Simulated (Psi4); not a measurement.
# UMP3/cc-pVTZ run of GeH2F (SMILES [F][GeH2])

Aim: the vertical doublet–quartet gap of GeH2F at UMP3/cc-pVTZ, from 2 runs. 

Program for the calculation: Psi4 1.11.

2 further runs of the same task are left out: 2 set aside as unsound or not needed.

### 1 The structure to begin with

The species is GeH2F (4 atoms), meant as a doublet with charge 0. As SMILES, `[F][GeH2]`. Geometry: relaxed at PBE0-D4/def2-TZVP.

Bond lengths: F1–Ge2 1.745 Å, Ge2–H3 1.549 Å, Ge2–H4 1.549 Å. Angles: F1–Ge2–H3 105.4°, F1–Ge2–H4 105.4°, H3–Ge2–H4 113.3°.

### 2 A single-point energy at UMP3/cc-pVTZ

fgeh2.in

```
memory 1600 mb

molecule {
  0 2
  F      0.138200    -0.585400     1.442000
  Ge     0.305700    -0.223200    -0.257100
  H     -1.078800    -0.527800    -0.882000
  H      0.690400     1.276000    -0.323100
  symmetry c1
  no_reorient
  no_com
}

set {
  basis           cc-pVTZ
  reference       uhf
  puream          true
  e_convergence   1e-09
  d_convergence   1e-08
  scf_type        pk
  num_frozen_docc 10
  maxiter         200
}

energy_value, wavefunction = energy('mp3', return_wfn=True)
```

Launch:

```bash
$ psi4 -n 1 fgeh2.in fgeh2.out
```

fgeh2.out:

```text
[...]
  Running in c1 symmetry.
[...]
  Nuclear repulsion =  113.015982835607062
[...]
  Multiplicity = 2
[...]
  Nalpha       = 22
  Nbeta        = 21
[...]
    Number of basis functions: 101
[...]
   @UHF iter   1: -2175.14961412974617   -3.54891e+00   1.85216e-02 ADIIS/DIIS
[...]
   @UHF iter  13: -2176.04429543471269   -1.90994e-11   9.24598e-09 DIIS
[...]
   @S^2 Observed:                7.544171902E-01
[...]
    Orbital Energies [Eh]
    ---------------------
    Alpha Occupied:
       1A   -405.267922     2A    -52.172767     3A    -46.261580
       4A    -46.259326     5A    -46.258673     6A    -26.255287
       7A     -7.221618     8A     -5.200202     9A     -5.194561
      10A     -5.192297    11A     -1.684570    12A     -1.671726
      13A     -1.668987    14A     -1.666894    15A     -1.666163
      16A     -1.528738    17A     -0.760717    18A     -0.635065
      19A     -0.629536    20A     -0.600870    21A     -0.495354
      22A     -0.359999
    Alpha Virtual:
      23A      0.094180    24A      0.147039    25A      0.154930
[...]
  @UHF Final Energy: -2176.04429543471269
   => Energetics <=
    Nuclear Repulsion Energy =            113.0159828356070619
    One-Electron Energy =               -3261.3335959151399948
    Two-Electron Energy =                 972.2733176448203949
    Total Energy =                      -2176.0442954347122395
  UHF NO Occupations:
  HONO-2 :   20  A 1.9996481
  HONO-1 :   21  A 1.9984676
[...]
 Multipole Moments:
 ------------------------------------------------------------------------------------
     Multipole            Electronic (a.u.)      Nuclear  (a.u.)        Total (a.u.)
 ------------------------------------------------------------------------------------
 L = 1.  Multiply by 2.5417464519 to convert [e a0] to [Debye]
 Dipole X            :        -19.9947586           20.1025286            0.1077699
 Dipole Y            :         22.2105474          -22.0394979            0.1710496
 Dipole Z            :         -7.5933394            6.7004019           -0.8929374
 Magnitude           :                                                    0.9155379
[...]
	DF-SCS-MP2 Total Energy (a.u.)     : -2176.46602051090849
	DF-SOS-MP2 Total Energy (a.u.)     : -2176.46019052300335
	DF-SCS(N)-MP2 Total Energy (a.u.)  : -2176.24399516055746
[...]
	DF-MP2 Total Energy (a.u.)         : -2176.47768048671878
[...]
	DF-MP3 Total Energy (a.u.)         : -2176.48089189937627
[...]
```

Run time: 20 s. Hardware: 1 thread of Intel Xeon Platinum 8488C (Sapphire Rapids), shared host; peak memory 1.2 GiB.

### 3 The quartet at the same level

calc.py

```python
import psi4

psi4.set_memory(1600000000)
psi4.set_num_threads(1)
psi4.core.set_output_file('run.log', False)

m = psi4.geometry("""
0 4
F      0.138200    -0.585400     1.442000
Ge     0.305700    -0.223200    -0.257100
H     -1.078800    -0.527800    -0.882000
H      0.690400     1.276000    -0.323100
units angstrom
symmetry c1
""")

options = {'basis': 'cc-pVTZ', 'reference': 'uhf', 'puream': True, 'e_convergence': 1e-09, 'd_convergence': 1e-08, 'scf_type': 'pk', 'num_frozen_docc': 10, 'maxiter': 200}
psi4.set_options(options)

e_tot = psi4.energy('mp3', molecule=m)
print(f'mp3 energy: {e_tot:.10f} Eh')
```

Launch:

```bash
$ python calc.py
```

run.log:

```text
[...]
  Running in c1 symmetry.
[...]
  Nuclear repulsion =  113.015982835607062
[...]
  Multiplicity = 4
[...]
  Nalpha       = 23
  Nbeta        = 20
[...]
    Number of basis functions: 101
[...]
   @UHF iter   1: -2174.78062836153231   -3.17992e+00   1.88459e-02 ADIIS/DIIS
[...]
   @UHF iter  22: -2175.76633507911629   -5.50244e-11   8.45454e-09 DIIS
[...]
   @S^2 Observed:                3.786122229E+00
[...]
    Orbital Energies [Eh]
    ---------------------
    Alpha Occupied:
       1A   -405.289372     2A    -52.194174     3A    -46.282046
       4A    -46.282032     5A    -46.280573     6A    -26.255248
       7A     -7.245388     8A     -5.223272     9A     -5.220682
      10A     -5.215474    11A     -1.708653    12A     -1.698406
      13A     -1.694677    14A     -1.691242    15A     -1.686928
      16A     -1.540715    17A     -0.835101    18A     -0.677084
      19A     -0.666689    20A     -0.623460    21A     -0.601571
      22A     -0.398976    23A     -0.175160
    Alpha Virtual:
      24A      0.110527    25A      0.115736    26A      0.198418
[...]
  @UHF Final Energy: -2175.76633507911629
   => Energetics <=
    Nuclear Repulsion Energy =            113.0159828356070619
    One-Electron Energy =               -3260.2840254993443523
    Two-Electron Energy =                 971.5017075846207035
    Total Energy =                      -2175.7663350791162884
  UHF NO Occupations:
  HONO-2 :   21  A 1.0000000
  HONO-1 :   22  A 1.0000000
[...]
 Multipole Moments:
 ------------------------------------------------------------------------------------
     Multipole            Electronic (a.u.)      Nuclear  (a.u.)        Total (a.u.)
 ------------------------------------------------------------------------------------
 L = 1.  Multiply by 2.5417464519 to convert [e a0] to [Debye]
 Dipole X            :          0.7853465           -1.1518731           -0.3665267
 Dipole Y            :         -0.3952257            0.9567052            0.5614795
 Dipole Z            :         -1.2118523            0.5581968           -0.6536555
 Magnitude           :                                                    0.9364115
[...]
	DF-SCS-MP2 Total Energy (a.u.)     : -2176.17886505745355
	DF-SOS-MP2 Total Energy (a.u.)     : -2176.16889520689483
	DF-SCS(N)-MP2 Total Energy (a.u.)  : -2175.98247723427176
[...]
	DF-MP2 Total Energy (a.u.)         : -2176.19880475857099
[...]
	DF-MP3 Total Energy (a.u.)         : -2176.19756773250720
[...]
```

Standard output:

```text
Memory set to   1.490 GiB by Python driver.
  Threads set to 1 by Python driver.
mp3 energy: -2176.1975677325 Eh
```

It took 22 s on 1 thread of Intel Xeon Platinum 8488C (Sapphire Rapids), shared host; peak memory 1.2 GiB.

### 4 What came out

At UMP3/cc-pVTZ, 10 core orbitals frozen:

| quantity | value |
| --- | --- |
| doublet: total energy | -2176.48089 Eh |
| doublet: HOMO energy (Hartree–Fock orbitals) (highest over α and β) | -9.80 eV |
| doublet: LUMO energy (Hartree–Fock orbitals) (lowest over α and β) | 0.57 eV |
| doublet: correlation energy (10 core orbitals frozen) | -436.6 mEh |
| doublet: ⟨S²⟩ of the reference determinant | 0.754 |
| quartet: total energy | -2176.19757 Eh |
| quartet: HOMO energy (Hartree–Fock orbitals) (highest over α and β) | -4.77 eV |
| quartet: LUMO energy (Hartree–Fock orbitals) (lowest over α and β) | -4.08 eV |
| quartet: correlation energy (10 core orbitals frozen) | -431.2 mEh |
| quartet: ⟨S²⟩ of the reference determinant | 3.786 |
| vertical energy of the quartet above the doublet | 7.710 eV |

**Reading.** At this shape the quartet lies 7.71 eV (744 kJ/mol) above the doublet.
